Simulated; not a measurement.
Runs of the program on CsLiCr2Te2S3. It takes space group R32 (No. 155, trigonal). Conventional cell: a = 6.639 Å, b = 6.639 Å, c = 20.639 Å, α = 90.00°, β = 90.00°, γ = 120.00°. Around Cs (site symmetry 32) lie 6 Te at 3.84 Å and 6 S at 4.04 Å and 2 Cr at 4.16 Å. Li (site symmetry 32) is surrounded by 3 S at 2.41 Å. Around Cr (site symmetry 3) lie 3 S at 2.24 Å and 1 Te at 2.45 Å. Te (site symmetry 3) is surrounded by 1 Cr at 2.45 Å. Around S (site symmetry 2) lie 2 Cr at 2.24 Å and 1 Li at 2.41 Å. The cell was built by a generator and needn't be a form met in nature.

| task | level | cell | k mesh | points for each segment of the path | gap on the mesh (eV) | pressure (GPa) | moment (μB) | relaxed volume (Å³/atom) | largest force (eV/Å) |
| --- | --- | --- | --- | --- | --- | --- | --- | --- | --- |
| band structure | LDA | as given | 5 × 5 × 5 | 10 | none | -3.9 | 4.00 | - | 0.48 |
| relaxation of cell and atoms | revPBE | relaxed | 4 × 4 × 4 | - | none | 0.0 | 4.00 | 32.91 | - |
| band structure | RPBE | as given | 5 × 5 × 5 | 10 | none | (a) | 4.00 | - | 0.14 |
| relaxation of cell and atoms | PBEsol+D3(BJ) | relaxed | 4 × 4 × 4 | - | none | 0.0 | 4.00 | (b) | 0.01 |
| relaxation of cell and atoms | PBEsol | relaxed | 4 × 4 × 4 | - | none | 0.0 | 4.00 | 26.39 | 0.01 |

Alike in all rows: potentials or basis built-in PAW; spin collinear, ferromagnetic start; cutoff (eV) 420; smearing fermi-dirac 0.05 eV.

Estimate the missing entries.

(a) 1.8; (b) 24.80.

Caveats: only a ferromagnetic start was run, and an antiferromagnetic order may lie lower in energy; the PAW data sets come from PBE, with cores solved anew for the run's functional, which leaves a small shift of forces and pressure; the plane-wave basis is chosen anew once the cell has moved, so the energies of steps on either side of that aren't comparable (some runs); spin-orbit coupling is left out, which moves the levels of the heavy elements (some runs); the volume moved by over 15 % (some runs); pairwise dispersion overbinds metals, which lowers pressure and volume (some runs).

A k mesh can miss the band edges, and the runs leave out spin-orbit coupling on Cs, Te.

A gap of «none» marks a metal or a gap under the smearing width.

Runs at the PBE level aren't shown here.

Wall times with 9 atoms in the input: PBEsol cell relaxation, 34 s; RPBE band structure, 57 s; PBEsol+D3(BJ) cell relaxation, 58 s; revPBE cell relaxation, 69 s; LDA band structure, 78 s. They ran on 8 threads of various AMD EPYC, Arm Neoverse and Intel Xeon processors. Launch command: `dft run input.yaml --threads 8 --pin off --max-ram 20480MiB --backend cpu --events-out ev --progress --plain --runs-dir out`. Each time covers all that its run computed. The hosts were shared, so the times are rough. The program was a development build.
